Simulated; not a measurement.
**SiHg2S3: a trial structure relaxed**

The task: take a trial cell of SiHg2S3 to zero force and stress.

Method: DFT PBE, scalar-relativistic, plane waves, PAW.

## (1) The system as given

Symmetry: P-3m1, No. 164, trigonal system. Conventional cell: a = 4.765 Å, b = 4.765 Å, c = 5.836 Å, α = 90.00°, β = 90.00°, γ = 120.00°. Si (site symmetry -3m) is surrounded by 8 S at 2.92 Å. Hg (site symmetry 3m) has 8 S at 2.92 Å in its first shell of neighbours. Around S (site symmetry 3m) lie 5 Hg at 2.92 Å and 3 Si at 2.92 Å. S (site symmetry -3m) has 6 Hg at 2.92 Å and 2 Si at 2.92 Å in its first shell of neighbours.

Coordinates:

```cif
data_structure
_symmetry_space_group_name_H-M 'P 1'
_symmetry_Int_Tables_number 1
_cell_length_a 4.7649
_cell_length_b 4.7649
_cell_length_c 5.8357
_cell_angle_alpha 90.000
_cell_angle_beta 90.000
_cell_angle_gamma 120.000
_cell_volume 114.74
loop_
_atom_site_label
_atom_site_type_symbol
_atom_site_fract_x
_atom_site_fract_y
_atom_site_fract_z
_atom_site_occupancy
Si1 Si 0.00000 0.00000 0.00000 1
Hg1 Hg 0.66667 0.33333 0.33333 1
Hg2 Hg 0.33333 0.66667 0.66667 1
S1 S 0.66667 0.33333 0.83333 1
S2 S 0.33333 0.66667 0.16667 1
S3 S 0.00000 0.00000 0.50000 1
```

Recipe of the guess: ordered mixture on the cation sites of caesium chloride (P-3m1, No. 164). The dimensions are guesses.

## (2) The guess as it stands, on a coarse mesh

input.yaml

```yaml
crystal:
  lattice:
    - [4.76485742, 0.0, 0.0]
    - [-2.38242871, 4.12648757, 0.0]
    - [0.0, 0.0, 5.83573469]
  atoms:
    - { symbol: Si, position: [0.0, 0.0, 0.0] }
    - { symbol: Hg, position: [0.66666667, 0.33333333, 0.33333333] }
    - { symbol: Hg, position: [0.33333333, 0.66666667, 0.66666667] }
    - { symbol: S, position: [0.66666667, 0.33333333, 0.83333333] }
    - { symbol: S, position: [0.33333333, 0.66666667, 0.16666667] }
    - { symbol: S, position: [0.0, 0.0, 0.5] }
basis:
  ecutwfc: 420
kpoints:
  mp_grid: { grid: [6, 6, 4] }
hamiltonian:
  xc: pbe
scf:
  occupations: { method: gaussian, width: 0.1 }
  lower_state_search: "off"
output:
  forces: true
  stress: true
  eigenvalues: true
```

Started as:

```console
> dft run input.yaml --threads 1 --pin off --max-ram 2560MiB --backend cpu --events-out ev --progress --plain --runs-dir out
```

The log of the run, cut to the lines that bear on the results:

```text
[...]
SCF converged after 7 iterations
Free energy (F): -30965.995100 eV
[...]
E sigma→0 (E₀):  -30965.986753 eV
Entropy (-TS):   -0.016693 eV (-2.782 meV/atom)
Fermi energy:    10.674536 eV
[...]
--- Forces (eV/Å), atoms counted from 1 ---
  atom   1  Si     0.00000000     0.00000000     0.00000000
  atom   2  Hg     0.00000000     0.00000000    -0.13385614
  atom   3  Hg     0.00000000    -0.00000000     0.13385614
  atom   4  S      0.00000000     0.00000000     0.70936895
  atom   5  S     -0.00000000    -0.00000000    -0.70936895
  atom   6  S      0.00000000    -0.00000000     0.00000000
[...]
--- Stress (GPa, compression-positive) ---
        0.404636       0.000000      -0.000000
        0.000000       0.404636      -0.000000
       -0.000000       0.000000       1.242358
  P = ⅓ Tr σ = 0.6839 GPa (6.839 kbar)
--- Band table (eV; the first three rows and the last of 24) ---
[...]
```

It took 10 s on 1 thread of Intel Xeon at 2.50GHz (Skylake/Cascade Lake), shared host; peak memory 0.42 GiB.

From the probe: pressure 0.7 GPa, largest force 0.71 eV/Å, gap on this mesh none (metal). A cheap, loose relaxation comes first.

## (3) Coarse relaxation

input.yaml, as its differences from that of step 2:

```diff
@@ -25 +25,6 @@
   eigenvalues: true
+relax:
+  adjacent_minimum: "off"
+  f_tol: 0.04
+  max_steps: 70
+  cell: { stress_tol: 0.4 }
```

Started as:

```console
> dft run input.yaml --threads 1 --pin off --max-ram 2560MiB --backend cpu --events-out ev --progress --plain --runs-dir out
```

The log of the run:

```text
Warning: RAYON_NUM_THREADS=1 ignored (pool sized by the plan → 1); use --threads N
Engine: dft, x86_64-unknown-linux-gnu
Pseudopotentials: kind: paw
Pseudopotential: Si, paw, valence charge 4, recommended cutoff 420 eV (normal), Si.paw
Pseudopotential: Hg, paw, valence charge 20, recommended cutoff 420 eV (normal), Hg.paw
Pseudopotential: S, paw, valence charge 6, recommended cutoff 420 eV (normal), S.paw
Functional definition: PBE
  parameter kappa = 0.804
  parameter beta = 0.06672455060314922
  exchange = pbe_x(kappa = kappa, mu = beta*pi^2/3)
  correlation = pbe_c(beta = beta)
Crystal: 6 atoms, lattice volume = 114.743 Å³
Basis set: ecut = 420 eV, 2245 PW (Γ), exchange–correlation on 64×64×80 points (8 copies of the dense FFT grid, shifted against one another)
Bands: 38, of which v1, the nominal top of the filled ones, is band 31 counted from 1 (30 counted from 0)
Symmetry: 12 space group operations
Space group: P-3m1 (ITA 164), of the structure as read, at distance tolerance 4.9e-5 Å
k-points: 24 of 144
Non-local potential: Si, projectors of the file, l = 0: 2, l = 1: 2, l = 2: 2
Non-local potential: Hg, projectors of the file, l = 0: 3, l = 1: 2, l = 2: 2, l = 3: 1
Non-local potential: S, projectors of the file, l = 0: 2, l = 1: 2, l = 2: 2
PAW form: soft (Blöchl's): semilocal exchange-correlation on the pseudo side does not see the compensation charge
PAW one-centre angular grid: Si, 110 points (default); XC on 64 Gauss nodes
PAW one-centre angular grid: Hg, 590 points (default); XC on 64 Gauss nodes
PAW one-centre angular grid: S, 110 points (default); XC on 64 Gauss nodes
Initial density: superposition of atomic densities (neutral atoms: chi_scale 0, normalization atom), corrected by the library's trained network
Initial wavefunctions: pseudopotential atomic-orbital guess
Functional: x = pbe(κ = 0.804, μ = 0.2195149727645171), c = pbe(β = 0.06672455060314922)
SCF iter   1: F=—  HF=-30966.010367 eV  |F-HF|=—  |Δ(HF+E_count)|=         —  Δρ=5.80e-3  dr2=6.86e-2  ethr=1.77e-3  ⟨swp⟩=6.4  Hψ=3532  notcnv=0  defer=1
preconditioner: auto → Kerker (q_TF=auto, 2.462 Å⁻¹)  [metal: Δε(μ)=0.046 eV  Ē_g=8.849 eV  σ=0.100 eV  W_gap=0.24  n_scr=22 (ndim 8)  ℏωp=23.5 eV  f_vac=0.000  D(μ)=2.88/eV (n_scr^D=20)]
SCF iter   2: F=—  HF=-30966.001169 eV  |F-HF|=—  |Δ(HF+E_count)|=   9.20e-3  Δρ=3.37e-3  dr2=2.52e-2  ethr=1.11e-4  ⟨swp⟩=1.0  Hψ=1104  notcnv=0  defer=1
SCF iter   3: F=—  HF=-30965.995117 eV  |F-HF|=—  |Δ(HF+E_count)|=   6.05e-3  Δρ=4.64e-4  dr2=3.41e-4  ethr=4.06e-5  ⟨swp⟩=2.0  Hψ=1149  notcnv=0  defer=1
SCF iter   4: F=—  HF=-30965.995105 eV  |F-HF|=—  |Δ(HF+E_count)|=   1.21e-5  Δρ=9.50e-5  dr2=1.54e-5  ethr=5.50e-7  ⟨swp⟩=2.7  Hψ=1487  notcnv=0  defer=1
SCF iter   5: F=—  HF=-30965.995100 eV  |F-HF|=—  |Δ(HF+E_count)|=   5.06e-6  Δρ=3.01e-5  dr2=2.02e-6  ethr=2.48e-8  ⟨swp⟩=2.4  Hψ=1553  notcnv=0  defer=1
SCF iter   6: F=—  HF=-30965.995100 eV  |F-HF|=—  |Δ(HF+E_count)|=   7.50e-8  Δρ=1.04e-5  dr2=1.90e-7  ethr=3.26e-9  ⟨swp⟩=2.8  Hψ=1423  notcnv=0  defer=1
SCF iter   7: F=-30965.995100 eV  HF=-30965.995100 eV  |F-HF|=7.73e-9  |Δ(HF+E_count)|=  4.66e-10  Δρ=2.92e-6  dr2=1.33e-8  ethr=1.61e-10  ⟨swp⟩=8.7  Hψ=3685  notcnv=0
SCF 1 converged in 7 iterations: F = -30965.995100 eV  dr2 = 1.33e-8
relax step   1: F+E_penalty+E_count = -30965.99509956 eV  Δ(F+E_penalty+E_count) = +0.000e0 eV  max|allowed force component| = 7.094e-1 eV/Å  Δτ_max = 0.0000 Å  P = +0.684 GPa  Ω = 114.743 Å³  (7 SCF iters, dr2 threshold 1.00e-7 eV, accepted)
Crystal: 6 atoms, lattice volume = 116.391 Å³
Basis set: ecut = 420 eV, 2257 PW (Γ), exchange–correlation on 64×64×80 points (8 copies of the dense FFT grid, shifted against one another)
Initial density: handed on by an earlier stage of this run
Initial wavefunctions: those handed on with the density
iter 1 solved again at ethr=9.43e-5 eV; its pass at ethr=3.10e-3 eV (dr2=5.84e-2 eV) is discarded
SCF iter   1: F=—  HF=-30966.229489 eV  |F-HF|=—  |Δ(HF+E_count)|=         —  Δρ=6.67e-3  dr2=6.98e-2  ethr=9.43e-5  ⟨swp⟩=1.0  Hψ=4336  notcnv=0
eigensolver tolerance schedule calibrated: the retry pair's looser diagonalisation under-reported the residual by θ = 0.16 (0.11/decade); ethr = c·dr2/N_el runs at the constant in force after the calibration composes with the one it found (an armed cap, an earlier calibration), c = 8.7e-2
preconditioner: auto → Kerker (q_TF=auto, 2.456 Å⁻¹)  [metal: Δε(μ)=0.018 eV  Ē_g=8.838 eV  σ=0.100 eV  W_gap=0.10  n_scr=22 (ndim 8)  ℏωp=23.3 eV  f_vac=0.000  D(μ)=3.56/eV (n_scr^D=22)]
SCF iter   2: F=—  HF=-30966.222255 eV  |F-HF|=—  |Δ(HF+E_count)|=   7.23e-3  Δρ=4.01e-3  dr2=2.85e-2  ethr=9.43e-5  ⟨swp⟩=1.0  Hψ=912  notcnv=0
SCF iter   3: F=—  HF=-30966.217615 eV  |F-HF|=—  |Δ(HF+E_count)|=   4.64e-3  Δρ=5.24e-4  dr2=6.57e-4  ethr=4.03e-5  ⟨swp⟩=2.1  Hψ=1077  notcnv=0
SCF iter   4: F=—  HF=-30966.217549 eV  |F-HF|=—  |Δ(HF+E_count)|=   6.66e-5  Δρ=1.20e-4  dr2=2.48e-5  ethr=9.27e-7  ⟨swp⟩=2.1  Hψ=1355  notcnv=0
SCF iter   5: F=—  HF=-30966.217565 eV  |F-HF|=—  |Δ(HF+E_count)|=   1.61e-5  Δρ=3.26e-5  dr2=2.51e-6  ethr=3.50e-8  ⟨swp⟩=2.2  Hψ=1204  notcnv=0
SCF iter   6: F=-30966.217565 eV  HF=-30966.217565 eV  |F-HF|=2.62e-8  |Δ(HF+E_count)|=   1.22e-7  Δρ=6.98e-6  dr2=8.91e-8  ethr=8.47e-10  ⟨swp⟩=5.8  Hψ=3775  notcnv=0
SCF 2 converged in 6 iterations: F = -30966.217565 eV  dr2 = 8.91e-8
relax step   2: F+E_penalty+E_count = -30966.21756491 eV  Δ(F+E_penalty+E_count) = -2.225e-1 eV  max|allowed force component| = 4.271e-1 eV/Å  Δτ_max = 0.1950 Å  P = -0.398 GPa  Ω = 116.391 Å³  energy of the carried Pulay correction = -2.773e-4 eV  (6 SCF iters, dr2 threshold 6.00e-7 eV, accepted)
Crystal: 6 atoms, lattice volume = 113.960 Å³
Basis set: ecut = 420 eV, 2221 PW (Γ), exchange–correlation on 64×64×80 points (8 copies of the dense FFT grid, shifted against one another)
iter 1 solved again at ethr=7.79e-5 eV; its pass at ethr=3.10e-3 eV (dr2=4.83e-2 eV) is discarded
SCF iter   1: F=—  HF=-30966.278588 eV  |F-HF|=—  |Δ(HF+E_count)|=         —  Δρ=6.31e-3  dr2=5.37e-2  ethr=7.79e-5  ⟨swp⟩=1.1  Hψ=4369  notcnv=0
preconditioner: auto → Resta (q_TF=auto, 2.465 Å⁻¹)  ε∞=7.8  [insulator: Δε(μ)=0.141 eV  Ē_g=9.019 eV  σ=0.100 eV  W_gap=0.63  n_scr=22 (ndim 8)  ℏωp=23.6 eV  f_vac=0.000  D(μ)=2.11/eV (n_scr^D=8)  ε∞_Penn≈7.8]
SCF iter   2: F=—  HF=-30966.273299 eV  |F-HF|=—  |Δ(HF+E_count)|=   5.29e-3  Δρ=3.67e-3  dr2=1.97e-2  ethr=7.79e-5  ⟨swp⟩=1.0  Hψ=912  notcnv=0
SCF iter   3: F=—  HF=-30966.270457 eV  |F-HF|=—  |Δ(HF+E_count)|=   2.84e-3  Δρ=3.89e-4  dr2=1.83e-4  ethr=3.17e-5  ⟨swp⟩=2.0  Hψ=1002  notcnv=0
SCF iter   4: F=—  HF=-30966.270544 eV  |F-HF|=—  |Δ(HF+E_count)|=   8.66e-5  Δρ=1.04e-4  dr2=1.04e-5  ethr=2.95e-7  ⟨swp⟩=2.2  Hψ=1445  notcnv=0
iter 5 did not close the SCF: its close was put off for the readings that it lacked (scf_convergence_deferred on its scf_iter line)
SCF iter   5: F=-30966.270545 eV  HF=-30966.270545 eV  |F-HF|=1.22e-7  |Δ(HF+E_count)|=   1.15e-6  Δρ=2.38e-5  dr2=5.59e-7  ethr=1.68e-8  ⟨swp⟩=2.0  Hψ=1468  notcnv=0
SCF iter   6: F=-30966.270545 eV  HF=-30966.270545 eV  |F-HF|=2.36e-9  |Δ(HF+E_count)|=   2.20e-7  Δρ=5.94e-6  dr2=3.56e-8  ethr=9.02e-10  ⟨swp⟩=2.7  Hψ=3413  notcnv=0
SCF 3 converged in 6 iterations: F = -30966.270545 eV  dr2 = 3.56e-8
relax step   3: F+E_penalty+E_count = -30966.27054519 eV  Δ(F+E_penalty+E_count) = -5.298e-2 eV  max|allowed force component| = 3.701e-1 eV/Å  Δτ_max = 0.1953 Å  P = +2.140 GPa  Ω = 113.960 Å³  energy of the carried Pulay correction = +1.332e-4 eV  (6 SCF iters, dr2 threshold 6.00e-7 eV, accepted)
[... from here on, the SCF cycles and remarks between the steps are left out ...]
relax step   4: F+E_penalty+E_count = -30966.31628795 eV  Δ(F+E_penalty+E_count) = -4.574e-2 eV  max|allowed force component| = 5.233e-2 eV/Å  Δτ_max = 0.0991 Å  P = -0.139 GPa  Ω = 116.794 Å³  energy of the carried Pulay correction = -3.447e-4 eV  (6 SCF iters, dr2 threshold 6.00e-7 eV, accepted)
relax step   5: F+E_penalty+E_count = -30966.32629932 eV  Δ(F+E_penalty+E_count) = -1.001e-2 eV  max|allowed force component| = 5.579e-2 eV/Å  Δτ_max = 0.0269 Å  P = -0.106 GPa  Ω = 116.821 Å³  energy of the carried Pulay correction = -3.492e-4 eV  (6 SCF iters, dr2 threshold 6.00e-7 eV, accepted)
relax step   6: F+E_penalty+E_count = -30966.40113132 eV  Δ(F+E_penalty+E_count) = -7.483e-2 eV  max|allowed force component| = 1.541e-1 eV/Å  Δτ_max = 0.0655 Å  P = +0.337 GPa  Ω = 116.638 Å³  energy of the carried Pulay correction = -3.185e-4 eV  (6 SCF iters, dr2 threshold 6.00e-7 eV, accepted)
relax step   7: F+E_penalty+E_count = -30966.55753648 eV  Δ(F+E_penalty+E_count) = -1.564e-1 eV  max|allowed force component| = 6.541e-1 eV/Å  Δτ_max = 0.1201 Å  P = +1.393 GPa  Ω = 116.689 Å³  energy of the carried Pulay correction = -3.272e-4 eV  (6 SCF iters, dr2 threshold 6.00e-7 eV, accepted)
relax step   8: F+E_penalty+E_count = -30966.73267656 eV  Δ(F+E_penalty+E_count) = -1.751e-1 eV  max|allowed force component| = 2.700e-1 eV/Å  Δτ_max = 0.1948 Å  P = +1.183 GPa  Ω = 117.107 Å³  energy of the carried Pulay correction = -3.967e-4 eV  (6 SCF iters, dr2 threshold 6.00e-7 eV, accepted)
relax step   9: F+E_penalty+E_count = -30966.84632085 eV  Δ(F+E_penalty+E_count) = -1.136e-1 eV  max|allowed force component| = 2.171e-1 eV/Å  Δτ_max = 0.1946 Å  P = +0.608 GPa  Ω = 119.978 Å³  energy of the carried Pulay correction = -8.677e-4 eV  (6 SCF iters, dr2 threshold 6.00e-7 eV, accepted)
relax step  10: F+E_penalty+E_count = -30966.89298624 eV  Δ(F+E_penalty+E_count) = -4.667e-2 eV  max|allowed force component| = 2.829e-2 eV/Å  Δτ_max = 0.1933 Å  P = -0.894 GPa  Ω = 122.544 Å³  energy of the carried Pulay correction = -1.279e-3 eV  (6 SCF iters, dr2 threshold 6.00e-7 eV, accepted)
relax step  11: F+E_penalty+E_count = -30966.90040965 eV  Δ(F+E_penalty+E_count) = -7.423e-3 eV  max|allowed force component| = 9.374e-3 eV/Å  Δτ_max = 0.0341 Å  P = +0.367 GPa  Ω = 119.825 Å³  energy of the carried Pulay correction = -8.429e-4 eV  (6 SCF iters, dr2 threshold 6.00e-7 eV, accepted)
relax step  12: F+E_penalty+E_count = -30966.90105917 eV  Δ(F+E_penalty+E_count) = -6.495e-4 eV  max|allowed force component| = 2.818e-4 eV/Å  Δτ_max = 0.0012 Å  P = +0.003 GPa  Ω = 120.449 Å³  energy of the carried Pulay correction = -9.438e-4 eV  (6 SCF iters, dr2 threshold 5.88e-7 eV, accepted)
Basis set: ecut = 420 eV, 2399 PW (Γ), exchange–correlation on 72×72×72 points (8 copies of the dense FFT grid, shifted against one another)
Initial wavefunctions: pseudopotential atomic-orbital guess (no wavefunctions were taken with the density)
iter 1 solved again at ethr=9.32e-8 eV; its pass at ethr=3.10e-3 eV (dr2=5.78e-5 eV) is discarded
SCF iter   1: F=—  HF=-30966.901720 eV  |F-HF|=—  |Δ(HF+E_count)|=         —  Δρ=5.54e-4  dr2=1.18e-5  ethr=9.32e-8  ⟨swp⟩=3.0  Hψ=5857  notcnv=0
preconditioner: auto → Kerker (q_TF=auto, 2.442 Å⁻¹)  [metal: Δε(μ)=0.077 eV  Ē_g=9.117 eV  σ=0.100 eV  W_gap=0.37  n_scr=28 (ndim 8)  ℏωp=22.9 eV  f_vac=0.000  D(μ)=3.63/eV (n_scr^D=20)]
SCF iter   2: F=—  HF=-30966.903347 eV  |F-HF|=—  |Δ(HF+E_count)|=   1.63e-3  Δρ=2.82e-4  dr2=3.04e-6  ethr=1.90e-8  ⟨swp⟩=2.2  Hψ=1294  notcnv=0
SCF iter   3: F=—  HF=-30966.903880 eV  |F-HF|=—  |Δ(HF+E_count)|=   5.33e-4  Δρ=1.31e-5  dr2=3.13e-8  ethr=4.91e-9  ⟨swp⟩=2.0  Hψ=1441  notcnv=0
SCF iter   4: F=—  HF=-30966.903881 eV  |F-HF|=—  |Δ(HF+E_count)|=   7.87e-7  Δρ=2.36e-6  dr2=5.52e-9  ethr=5.05e-11  ⟨swp⟩=2.0  Hψ=1384  notcnv=0
iter 5 did not close the SCF: its close was put off for the readings that it lacked (scf_convergence_deferred on its scf_iter line)
SCF iter   5: F=-30966.903881 eV  HF=-30966.903881 eV  |F-HF|=9.82e-11  |Δ(HF+E_count)|=   7.30e-9  Δρ=3.44e-7  dr2=3.32e-10  ethr=8.90e-12  ⟨swp⟩=2.5  Hψ=1325  notcnv=0
SCF iter   6: F=-30966.903881 eV  HF=-30966.903881 eV  |F-HF|=1.46e-11  |Δ(HF+E_count)|=  6.18e-11  Δρ=9.65e-8  dr2=1.11e-11  ethr=1.00e-12  ⟨swp⟩=2.4  Hψ=2542  notcnv=0
SCF 13 converged in 6 iterations: F = -30966.903881 eV  dr2 = 1.11e-11
relax step  13: F+E_penalty+E_count = -30966.90388093 eV  Δ(F+E_penalty+E_count) = -2.822e-3 eV  max|allowed force component| = 2.815e-4 eV/Å  Δτ_max = 0.0000 Å  P = +0.052 GPa  Ω = 120.449 Å³  stress off target by 8.44e-2 GPa  SCF on the basis re-selected at this cell (its energy is not comparable with the rows above)  (6 SCF iters)
basis re-selected at this cell: Δ(F+E_penalty+E_count) = -2.822e-3 eV, ΔP = +0.050 GPa vs the last step (what re-selecting the basis moved, of the pressure what is left beyond the Pulay correction that the steps carried, after the strain that the cell walked since its last selection, with what the two solves' SCF thresholds leave and, on support functions, any second-order correction that the steps lacked; it is no measure of the basis error at this ecutwfc). The dense FFT grid was sized anew with the basis: this SCF ran on 36×36×36 points, the steps before it on 32×32×40, so part of this shift can come from that change (see relax.cell in the input reference). This SCF's stress stands 8.44e-2 GPa from its target on what of the cell is left free (relax.cell.stress_tol is 4.00e-1 GPa) and its largest allowed force component is 2.81e-4 eV/Å (relax.f_tol is 4.00e-2 eV/Å): within both
SCF converged after 6 iterations
Free energy (F): -30966.903881 eV
Harris-Foulkes:  -30966.903881 eV  (|F-HF|=1.46e-11)
Internal energy: -30966.885756 eV  (E = F + TS)
E sigma→0 (E₀):  -30966.894818 eV
Entropy (-TS):   -0.018125 eV (-3.021 meV/atom)
Fermi energy:    10.323567 eV
--- Per-component energies (eV) ---
  E_band       = -873.117271
  E_kinetic    = 1558.325046
  E_local      = -7207.118560  (includes V_loc(G=0)·N_el)
  E_nonlocal   = 257.895956
  E_hartree    = 3122.455111
  E_xc         = -783.905809
  E_vxc        = -829.157746  (∫ρ·V_xc dr)
  E_paw        = -22200.656938  (= ΣΔE_a)
  E_vpaw       = -897.974102  (= ΣTr[D̂ρ^β])
  E_aug_tail   = 0.001868  (compensation charges beyond the density's cutoff)
  E_ewald      = -5713.882431
  E_smearing   = -0.018125  (= −TS)
  E_closure    = -0.000000  (closes the sum)
  Σ components = -30966.903881   (vs F -30966.903881, Δ=0.00e0)
--- Forces (eV/Å), atoms counted from 1 ---
  atom   1  Si     0.00000000    -0.00000000     0.00000000
  atom   2  Hg    -0.00000000    -0.00000000     0.00026661
  atom   3  Hg     0.00000000     0.00000000    -0.00026661
  atom   4  S      0.00000000    -0.00000000    -0.00028147
  atom   5  S      0.00000000     0.00000000     0.00028147
  atom   6  S      0.00000000     0.00000000     0.00000000
  max |Σ_I F_I| component: 9.25e-18 eV/Å
--- Stress (GPa, compression-positive) ---
        0.084381       0.000000       0.000000
       -0.000000       0.084381      -0.000000
        0.000000      -0.000000      -0.011362
  P = ⅓ Tr σ = 0.0525 GPa (0.525 kbar)
--- Band table (eV; the first three rows and the last of 24) ---
  k-point 0: bands = ["-104.7624", "-104.7605", "-53.2362", "-53.2362", "-53.2334", "-53.2279", "-53.2028", "-53.2028", "-3.9780", "-2.6440", "-1.6578", "2.9184", "2.9184", "3.0183", "3.0183", "3.0623", "3.0623", "3.1343", "3.5846", "3.5846", "4.2541", "4.4923", "4.6624", "6.3994", "6.3994", "6.6620", "6.9174", "7.0572", "7.0572", "7.6636", "9.0478", "9.0478", "11.4445", "13.1343", "13.1343", "14.1678", "14.1678", "15.8614"]
  k-point 1: bands = ["-104.7624", "-104.7605", "-53.2361", "-53.2361", "-53.2334", "-53.2279", "-53.2028", "-53.2028", "-3.7428", "-2.7322", "-1.4345", "2.5253", "2.9192", "2.9192", "2.9375", "2.9375", "3.0730", "3.0730", "3.3305", "3.4056", "3.5385", "3.5385", "4.5363", "6.7041", "6.7041", "7.2346", "7.3025", "7.3025", "7.9399", "8.7022", "8.7022", "9.8692", "12.4396", "12.4396", "12.9062", "13.8851", "13.8851", "14.4772"]
  k-point 2: bands = ["-104.7624", "-104.7605", "-53.2361", "-53.2361", "-53.2334", "-53.2279", "-53.2028", "-53.2028", "-3.3211", "-3.0119", "-1.1567", "2.0210", "2.5393", "2.8362", "2.8362", "2.9588", "2.9588", "3.0668", "3.0755", "3.0755", "3.4915", "3.4915", "3.9222", "7.0388", "7.0388", "7.8368", "7.8368", "8.0678", "8.0678", "8.0695", "9.7153", "11.2586", "11.8138", "11.8138", "13.1120", "13.8030", "13.8030", "14.8999"]
  k-point 23: bands = ["-104.7614", "-104.7614", "-53.2389", "-53.2306", "-53.2306", "-53.2195", "-53.2195", "-53.2000", "-2.7996", "-2.3108", "-2.3108", "1.4836", "2.2790", "2.2790", "2.7031", "2.8774", "2.8774", "3.1944", "3.1944", "3.3429", "3.6675", "4.1214", "4.1214", "4.1821", "7.1840", "7.6957", "7.6957", "9.1222", "9.1222", "10.4537", "10.8634", "11.2951", "12.1522", "12.9869", "12.9869", "13.5613", "13.5613", "15.8239"]
--- Relaxed structure (12 steps of the walk, 12 accepted, 1 SCFs on fresh bases) ---
  F+E_penalty+E_count = -30966.90388093 eV   max|allowed force component| = 2.815e-4 eV/Å   (the final SCF, on the basis selected at the relaxed cell)
  cell:  # Å, volume = 120.4487 Å³
    - [5.193400665414046, 1.3074579187103462e-32, -1.614333505419726e-17]
    - [-2.596700332707023, 4.497616908279571, 8.071667527098627e-18]
    - [-1.9771466824075475e-17, -6.861663983923957e-33, 5.156651944200314]
  atoms:
    - { symbol: Si, position: [-8.51099758181171e-35, -1.0566108166610234e-34, -2.1798978477029744e-18] }
    - { symbol: Hg, position: [0.6666666666666666, 0.3333333333333333, 0.49998628879016405] }
    - { symbol: Hg, position: [0.33333333333333326, 0.6666666666666666, 0.5000137112098358] }
    - { symbol: S, position: [0.6666666666666666, 0.3333333333333333, 0.9999966630305901] }
    - { symbol: S, position: [0.3333333333333333, 0.6666666666666666, 3.3369694097782122e-6] }
    - { symbol: S, position: [-7.703719777548943e-34, -1.2510790651262434e-34, 0.49999999999999994] }
```

Run time: 2.4 min. Hardware: 1 thread of Intel Xeon at 2.50GHz (Skylake/Cascade Lake), shared host; peak memory 0.45 GiB.

Relaxation path:

```csv
step,E - E(step 1) (eV/cell),largest force component (eV/Å),pressure (GPa),volume (Å³)
1,0.0000,0.7094,0.68,114.74
2,-0.2225,0.4271,-0.40,116.39
3,-0.2754,0.3701,2.14,113.96
4,-0.3212,0.0523,-0.14,116.79
5,-0.3312,0.0558,-0.11,116.82
6,-0.4060,0.1541,0.34,116.64
7,-0.5624,0.6541,1.39,116.69
8,-0.7376,0.2700,1.18,117.11
9,-0.8512,0.2171,0.61,119.98
10,-0.8979,0.0283,-0.89,122.54
11,-0.9053,0.0094,0.37,119.83
12,-0.9060,0.0003,0.00,120.45
13,-0.9088,0.0003,0.05,120.45
```

Step 1 is the start. Step 13 repeats the geometry before it on a plane-wave basis chosen anew for that cell, so its energy need not be comparable with the rows above.

|  | before | after | change |
| --- | --- | --- | --- |
| a (Å) | 4.765 | 5.193 | +9.0 % |
| b (Å) | 4.765 | 5.193 | +9.0 % |
| c (Å) | 5.836 | 5.157 | -11.6 % |
| volume (Å³/atom) | 19.12 | 20.07 | +5.0 % |
| shortest distance (Å) | 2.918 | 2.578 | -11.6 % |
| space group (0.01 Å) | P-3m1 | P6/mmm | changed |

[end of part 1 of 2]
